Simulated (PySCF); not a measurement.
# [Nd(C4H4)2]−: forces at shaken geometries

How stiff is [Nd(C4H4)2]−? Its atoms are displaced at random by several amounts. It is a constructed species; whether it can be made isn't addressed.

Computed with PySCF 2.14.0. Level: TPSS, Nd lcecp-1-SVP with ECP49, C def2-SVP, H def2-SVP; scalar-relativistic core potentials, no spin–orbit coupling.

2 further runs of the same task are left out: 2 for a known fault of the program.

## 1. The starting structure

17 atoms, charge -1, spin multiplicity 1.

Bond lengths: Nd1–C2 2.657 Å, Nd1–C3 2.657 Å, Nd1–C4 2.657 Å, Nd1–C5 2.657 Å, Nd1–C10 2.657 Å, Nd1–C11 2.657 Å, Nd1–C12 2.657 Å, Nd1–C13 2.657 Å, C2–C3 1.465 Å, C2–C5 1.465 Å, C2–H6 1.096 Å, C3–C4 1.465 Å, C3–H7 1.096 Å, C4–C5 1.465 Å, C4–H8 1.096 Å, C5–H9 1.096 Å, C10–C11 1.465 Å, C10–C13 1.465 Å and more. Angles: C2–Nd1–C3 32.0°, C2–Nd1–C4 45.9°, C2–Nd1–C5 32.0°, C2–Nd1–C10 135.8°, C2–Nd1–C11 157.6°, C2–Nd1–C12 168.4°, C2–Nd1–C13 140.5°, C3–Nd1–C4 32.0°, C3–Nd1–C5 45.9°, C3–Nd1–C10 157.6°, C3–Nd1–C11 168.4°, C3–Nd1–C12 140.5°, C3–Nd1–C13 135.8°, C4–Nd1–C5 32.0°, C4–Nd1–C10 168.4°, C4–Nd1–C11 140.5°, C4–Nd1–C12 135.8°, C4–Nd1–C13 157.6° and more.

As a file:

```xyz
17
C8H8Nd
Nd    0.00000    0.00000    0.00000
C     1.00043    0.26936    2.44683
C    -0.26936    1.00043    2.44683
C    -1.00043   -0.26936    2.44683
C     0.26936   -1.00043    2.44683
H     2.04562    0.55096    2.62131
H    -0.55096    2.04562    2.62131
H    -2.04562   -0.55096    2.62131
H     0.55096   -2.04562    2.62131
C     1.00043   -0.26936   -2.44683
C    -0.26936   -1.00043   -2.44683
C    -1.00043    0.26936   -2.44683
C     0.26936    1.00043   -2.44683
H     2.04562   -0.55096   -2.62131
H    -0.55096   -2.04562   -2.62131
H    -2.04562    0.55096   -2.62131
H     0.55096    2.04562   -2.62131
```

Formal oxidation states: Nd +3. Each metal's 3 4f electrons lie in its core potential, so multiplicities, spins and levels count the valence alone. An earlier session relaxed this geometry at TPSS, Nd lcecp-1-SVP with ECP49, C def2-SVP, H def2-SVP (singlet, point group D4).

Its energy there is -343.304891 Eh.

## 2. Atoms moved at random, σ = 0.03 Å

Contents of run.py (the lines that set the calculation):

```python
mol = gto.M(atom='''
Nd     0.03269    -0.04413     0.02609
C      1.01953     0.25474     2.44532
C     -0.28191     0.99756     2.39756
C     -0.98335    -0.25570     2.44100
C      0.21456    -0.98114     2.37824
H      2.01813     0.57511     2.62603
H     -0.50060     2.03374     2.68458
H     -2.01504    -0.50715     2.62050
H      0.54496    -2.06364     2.61942
C      1.00113    -0.29729    -2.43363
C     -0.29239    -1.03089    -2.43120
C     -0.97779     0.25506    -2.44105
C      0.26880     1.00332    -2.46515
H      2.01375    -0.55280    -2.62831
H     -0.55364    -2.07306    -2.59602
H     -2.00524     0.57293    -2.64778
H      0.49641     2.11332    -2.59561''',
    basis={'Nd': 'lcecp-1-SVP', 'C': 'def2-SVP', 'H': 'def2-SVP'},
    ecp={'Nd': 'lcecp-1-SVP'},
    charge=-1, spin=0)
mf = dft.RKS(mol, xc='TPSS')
mf.grids.atom_grid = (50, 194)  # f atoms: unpruned, at least (60, 302)
mf = mf.density_fit()  # fitting sets: Nd AutoAux, C def2-universal-JKFIT, H def2-universal-JKFIT
mf.conv_tol = 1e-08; mf.max_cycle = 55
mf.kernel(dm0)  # dm0: the density of the relaxed state
```

The run is started by

```sh
$ OMP_NUM_THREADS=4 python run.py
```

Log:

```text
init E= -343.307622449661
  HOMO = 0.0341781977214104  LUMO = 0.0747483134659443  gap/eV = 1.10397
cycle= 1 E= -343.288775253763  delta_E= 0.0188  |g|= 0.0896  |ddm|= 0.651
  HOMO = 0.0417544422163549  LUMO = 0.0819925674173252  gap/eV = 1.09494
cycle= 2 E= -343.279965423472  delta_E= 0.00881  |g|= 0.195  |ddm|= 0.535
  HOMO = 0.040187219992752  LUMO = 0.0812616049987831  gap/eV = 1.11769
cycle= 3 E= -343.290803141139  delta_E= -0.0108  |g|= 0.0362  |ddm|= 0.407
  HOMO = 0.0399230994260287  LUMO = 0.0804549538601442  gap/eV = 1.10293
cycle= 4 E= -343.291153706007  delta_E= -0.000351  |g|= 0.0144  |ddm|= 0.0872
  HOMO = 0.0398611035869154  LUMO = 0.0805389260321707  gap/eV = 1.10690
cycle= 5 E= -343.29120667262  delta_E= -5.3e-05  |g|= 0.00374  |ddm|= 0.0281
  HOMO = 0.0398754895810659  LUMO = 0.0805897804760463  gap/eV = 1.10789
cycle= 6 E= -343.291210420878  delta_E= -3.75e-06  |g|= 0.00102  |ddm|= 0.00758
  HOMO = 0.0398837049437893  LUMO = 0.0805882299942766  gap/eV = 1.10763
cycle= 7 E= -343.291210740118  delta_E= -3.19e-07  |g|= 0.000233  |ddm|= 0.00214
  HOMO = 0.0398701972296142  LUMO = 0.080574754280228  gap/eV = 1.10763
cycle= 8 E= -343.291210754176  delta_E= -1.41e-08  |g|= 8.7e-05  |ddm|= 0.000678
  HOMO = 0.0398719309486785  LUMO = 0.0805791402043496  gap/eV = 1.10770
cycle= 9 E= -343.291210756248  delta_E= -2.07e-09  |g|= 3.95e-05  |ddm|= 0.000206
  HOMO = 0.0398740649213417  LUMO = 0.0805781529319418  gap/eV = 1.10761
Extra cycle  E= -343.291210754172  delta_E= 2.08e-09  |g|= 9.12e-05  |ddm|= 0.000225
converged SCF energy = -343.291210754172
```

Wall time 17 s (4 threads of Arm Neoverse V1, shared host).

Read off: E = -343.291211 Eh (+0.372 eV from the relaxed state), HOMO 1.09 eV, LUMO 2.19 eV, Mulliken charge on Nd1 +0.58 e, largest force component 2.973 eV/Å. The highest filled level lies above zero; it isn't the detachment energy.

```csv
atom,Fx,Fy,Fz (eV/Å)
Nd1,0.102,0.134,-1.034
C2,-2.124,0.166,-0.669
C3,1.281,0.630,0.496
C4,-1.667,0.620,0.113
C5,2.973,-2.728,1.289
H6,1.139,0.067,0.183
H7,-0.256,-0.034,-0.085
H8,-0.682,-0.254,-0.041
H9,-0.727,1.397,-0.434
C10,-1.340,0.855,0.316
C11,0.893,0.812,0.146
C12,-0.676,0.348,-0.126
C13,0.303,0.099,0.013
H14,1.223,-0.429,-0.259
H15,-0.190,-0.218,-0.119
H16,-0.177,-0.092,0.076
H17,-0.075,-1.372,0.134
```

## 3. Atoms moved at random, σ = 0.1 Å

Contents of run.py (the lines that set the calculation):

```python
mol = gto.M(atom='''
Nd    -0.13592     0.01166    -0.04471
C      0.80191     0.23950     2.44692
C     -0.17545     1.00275     2.43933
C     -0.87337    -0.19919     2.47817
C      0.37470    -1.10585     2.29525
H      2.12645     0.54943     2.57059
H     -0.63530     2.18480     2.44199
H     -2.01048    -0.53141     2.71722
H      0.49167    -2.06524     2.65092
C      0.93843    -0.42545    -2.47153
C     -0.31355    -1.11492    -2.39273
C     -1.09834     0.36324    -2.40850
C      0.38063     1.20515    -2.33978
H      1.98810    -0.48393    -2.59788
H     -0.53112    -2.16867    -2.84201
H     -1.95892     0.54619    -2.42511
H      0.63055     1.99195    -2.51814''',
    basis={'Nd': 'lcecp-1-SVP', 'C': 'def2-SVP', 'H': 'def2-SVP'},
    ecp={'Nd': 'lcecp-1-SVP'},
    charge=-1, spin=0)
mf = dft.RKS(mol, xc='TPSS')
mf.grids.atom_grid = (50, 194)  # f atoms: unpruned, at least (60, 302)
mf = mf.density_fit()  # fitting sets: Nd AutoAux, C def2-universal-JKFIT, H def2-universal-JKFIT
mf.conv_tol = 1e-08; mf.max_cycle = 55
mf.kernel(dm0)  # dm0: the density of the relaxed state
```

The run is started by

```sh
$ OMP_NUM_THREADS=4 python run.py
```

Log:

```text
init E= -343.11365596118
  HOMO = 0.00726470344063834  LUMO = 0.0357639819591349  gap/eV = 0.77550
cycle= 1 E= -342.878840107838  delta_E= 0.235  |g|= 0.489  |ddm|= 2.58
  HOMO = 0.0717087063566758  LUMO = 0.0820297094834963  gap/eV = 0.28085
cycle= 2 E= -341.907795686927  delta_E= 0.971  |g|= 1.57  |ddm|=  4.2
  HOMO = 0.056498907625695  LUMO = 0.0841762718649619  gap/eV = 0.75314
cycle= 3 E= -342.918593781583  delta_E= -1.01  |g|= 0.381  |ddm|= 3.81
  HOMO = 0.0509133189902204  LUMO = 0.0748312370222048  gap/eV = 0.65084
cycle= 4 E= -342.94459543394  delta_E= -0.026  |g|= 0.264  |ddm|=    1
  HOMO = 0.0458178438748575  LUMO = 0.0724396155480077  gap/eV = 0.72442
cycle= 5 E= -342.959495294754  delta_E= -0.0149  |g|= 0.148  |ddm|= 0.688
  HOMO = 0.0515560910604833  LUMO = 0.0741306662493297  gap/eV = 0.61429
cycle= 6 E= -342.965961309294  delta_E= -0.00647  |g|= 0.0528  |ddm|= 0.337
  HOMO = 0.0518280216886104  LUMO = 0.073908714140412  gap/eV = 0.60085
cycle= 7 E= -342.966676806748  delta_E= -0.000715  |g|= 0.021  |ddm|= 0.129
  HOMO = 0.0509853168521435  LUMO = 0.0734547160762276  gap/eV = 0.61142
cycle= 8 E= -342.96678209039  delta_E= -0.000105  |g|= 0.00971  |ddm|= 0.0427
  HOMO = 0.0507705320243268  LUMO = 0.073482096330201  gap/eV = 0.61801
cycle= 9 E= -342.966807075343  delta_E= -2.5e-05  |g|= 0.00415  |ddm|= 0.0219
  HOMO = 0.0507512499858329  LUMO = 0.0736374082088282  gap/eV = 0.62276
cycle= 10 E= -342.96681283249  delta_E= -5.76e-06  |g|= 0.000705  |ddm|= 0.0095
  HOMO = 0.0507175652302223  LUMO = 0.0736261684227486  gap/eV = 0.62337
cycle= 11 E= -342.966812967329  delta_E= -1.35e-07  |g|= 0.000288  |ddm|= 0.00229
  HOMO = 0.0507077914457277  LUMO = 0.0736080475870526  gap/eV = 0.62315
cycle= 12 E= -342.966812979414  delta_E= -1.21e-08  |g|= 0.000223  |ddm|= 0.00106
  HOMO = 0.0507042968413494  LUMO = 0.0736141089160149  gap/eV = 0.62341
cycle= 13 E= -342.966812993552  delta_E= -1.41e-08  |g|= 5.7e-05  |ddm|= 0.00041
  HOMO = 0.0507058875476272  LUMO = 0.073616217328432  gap/eV = 0.62342
cycle= 14 E= -342.966812994461  delta_E= -9.09e-10  |g|= 1.19e-05  |ddm|= 0.000125
  HOMO = 0.0507047567117009  LUMO = 0.073615219307813  gap/eV = 0.62343
Extra cycle  E= -342.966812994151  delta_E= 3.09e-10  |g|= 3.32e-05  |ddm|= 7.8e-05
converged SCF energy = -342.966812994151
```

It took 22 s on 4 threads of Arm Neoverse V1, shared host.

Result: E = -342.966813 Eh (+9.200 eV from the relaxed state), HOMO 1.38 eV, LUMO 2.00 eV, Mulliken charge on Nd1 +0.61 e, largest force component 24.705 eV/Å. The gap is small, and the closed shell wasn't tested for a lower spin-broken solution. The highest filled level lies above zero; it isn't the detachment energy.

```csv
atom,Fx,Fy,Fz (eV/Å)
Nd1,-0.006,-0.275,1.018
C2,18.455,-3.504,0.628
C3,-9.670,9.878,0.789
C4,-7.412,-4.752,-1.036
C5,-3.259,3.643,-1.078
H6,-2.932,-0.362,-0.596
H7,1.943,-3.411,0.070
H8,2.146,0.891,-0.309
H9,0.816,-2.082,1.313
C10,-1.280,5.154,0.394
C11,-0.961,3.047,-1.802
C12,17.591,-4.472,0.552
C13,-8.462,-24.705,3.920
H14,1.391,-1.282,-0.180
H15,0.069,1.722,1.086
H16,-14.140,3.169,-0.523
H17,5.710,17.341,-4.246
```

## 4. Atoms moved at random, σ = 0.1 Å

Contents of run.py (the lines that set the calculation):

```python
mol = gto.M(atom='''
Nd     0.18743     0.02324    -0.18851
C      0.96400     0.18040     2.47165
C     -0.30027     0.98828     2.44600
C     -1.02920    -0.22944     2.36578
C      0.25273    -0.77365     2.38504
H      1.88421     0.54156     2.72973
H     -0.41967     2.01625     2.55461
H     -2.20750    -0.57308     2.59527
H      0.48854    -2.14104     2.73379
C      1.01668    -0.39098    -2.40575
C     -0.36551    -1.04613    -2.51935
C     -0.78008     0.24166    -2.46977
C      0.30931     0.91953    -2.37768
H      2.05281    -0.52701    -2.60525
H     -0.62401    -1.93612    -2.63041
H     -2.04102     0.61090    -2.59410
H      0.61155     2.09562    -2.49104''',
    basis={'Nd': 'lcecp-1-SVP', 'C': 'def2-SVP', 'H': 'def2-SVP'},
    ecp={'Nd': 'lcecp-1-SVP'},
    charge=-1, spin=0)
mf = dft.RKS(mol, xc='TPSS')
mf.grids.atom_grid = (50, 194)  # f atoms: unpruned, at least (60, 302)
mf = mf.density_fit()  # fitting sets: Nd AutoAux, C def2-universal-JKFIT, H def2-universal-JKFIT
mf.conv_tol = 1e-08; mf.max_cycle = 55
mf.kernel(dm0)  # dm0: the density of the relaxed state
```

The run is started by

```sh
$ OMP_NUM_THREADS=4 python run.py
```

Log:

```text
init E= -343.240325693991
  HOMO = -0.0603418637797777  LUMO = -0.0204101644336467  gap/eV = 1.08660
cycle= 1 E= -342.99488134785  delta_E= 0.245  |g|= 0.42  |ddm|= 2.59
  HOMO = 0.0903814559695508  LUMO = 0.106436801423403  gap/eV = 0.43689
cycle= 2 E= -342.479376676539  delta_E= 0.516  |g|= 1.17  |ddm|= 5.47
  HOMO = 0.0323274099686849  LUMO = 0.0829640811444321  gap/eV = 1.37789
cycle= 3 E= -342.985835488167  delta_E= -0.506  |g|= 0.463  |ddm|= 5.09
  HOMO = 0.052215476802278  LUMO = 0.0749191622996239  gap/eV = 0.61780
cycle= 4 E= -343.055493429294  delta_E= -0.0697  |g|= 0.0826  |ddm|= 0.762
  HOMO = 0.0546582024672766  LUMO = 0.0752787479645871  gap/eV = 0.56111
cycle= 5 E= -343.056985157103  delta_E= -0.00149  |g|= 0.0548  |ddm|= 0.284
  HOMO = 0.0587397247275891  LUMO = 0.0769913621653977  gap/eV = 0.49665
cycle= 6 E= -343.05765394324  delta_E= -0.000669  |g|= 0.0274  |ddm|= 0.159
  HOMO = 0.0582108280055849  LUMO = 0.0766419662884026  gap/eV = 0.50154
cycle= 7 E= -343.057841028511  delta_E= -0.000187  |g|= 0.0111  |ddm|= 0.0667
  HOMO = 0.0578128838693193  LUMO = 0.0766603272407878  gap/eV = 0.51287
cycle= 8 E= -343.057872597345  delta_E= -3.16e-05  |g|= 0.00452  |ddm|= 0.0314
  HOMO = 0.0576424229495611  LUMO = 0.0767045324366951  gap/eV = 0.51871
cycle= 9 E= -343.057878896245  delta_E= -6.3e-06  |g|= 0.00127  |ddm|= 0.0119
  HOMO = 0.0575693436097104  LUMO = 0.0766609856242528  gap/eV = 0.51951
cycle= 10 E= -343.057879269811  delta_E= -3.74e-07  |g|= 0.000714  |ddm|= 0.00496
  HOMO = 0.0575263779221622  LUMO = 0.0766551744097459  gap/eV = 0.52052
cycle= 11 E= -343.057879412316  delta_E= -1.43e-07  |g|= 0.000288  |ddm|= 0.0018
  HOMO = 0.057530807467991  LUMO = 0.0766541587170497  gap/eV = 0.52037
cycle= 12 E= -343.057879434043  delta_E= -2.17e-08  |g|= 0.000111  |ddm|= 0.000846
  HOMO = 0.0575198044521716  LUMO = 0.0766497350505269  gap/eV = 0.52055
cycle= 13 E= -343.057879437816  delta_E= -3.77e-09  |g|= 4.17e-05  |ddm|= 0.000338
  HOMO = 0.0575217157777974  LUMO = 0.0766540169162049  gap/eV = 0.52062
Extra cycle  E= -343.05787943567  delta_E= 2.15e-09  |g|= 9.43e-05  |ddm|= 0.000281
converged SCF energy = -343.05787943567
```

It took 21 s on 4 threads of Arm Neoverse V1, shared host.

Read off: E = -343.057879 Eh (+6.722 eV from the relaxed state), HOMO 1.57 eV, LUMO 2.09 eV, Mulliken charge on Nd1 +0.50 e, largest force component 21.313 eV/Å. The gap is small, and the closed shell wasn't tested for a lower spin-broken solution. The highest filled level lies above zero; it isn't the detachment energy.

```csv
atom,Fx,Fy,Fz (eV/Å)
Nd1,-0.140,-0.281,4.304
C2,6.726,13.849,0.115
C3,1.017,0.948,-0.911
C4,-5.727,-0.609,-0.047
C5,-7.209,-21.313,0.406
H6,2.839,0.463,0.699
H7,-0.627,2.274,0.356
H8,3.411,0.785,-0.637
H9,-0.334,3.360,-1.115
C10,0.059,-0.031,0.110
C11,5.941,6.026,1.073
C12,-13.921,0.544,-2.192
C13,7.168,6.630,-1.238
H14,1.143,-0.767,-0.647
H15,-2.890,-8.247,-1.104
H16,3.246,-0.684,0.606
H17,-0.702,-2.946,0.222
```

## 5. The displacements side by side

| σ (Å) | energy rise (eV) | harmonic estimate −½ F·u (eV) | largest force component (eV/Å) |
| --- | --- | --- | --- |
| 0.03 | 0.372 | 0.376 | 2.97 |
| 0.1 | 9.200 | 9.425 | 24.71 |
| 0.1 | 6.722 | 6.824 | 21.31 |

Every displacement raises the energy. For a harmonic well the rise equals −½ F·u; the two differ by at most 2 % here (a move with σ = 0.1 Å), from anharmonicity, the grid and the small forces left at the relaxed point. These are double-zeta-type bases without diffuse functions. Spin–orbit coupling is left out.
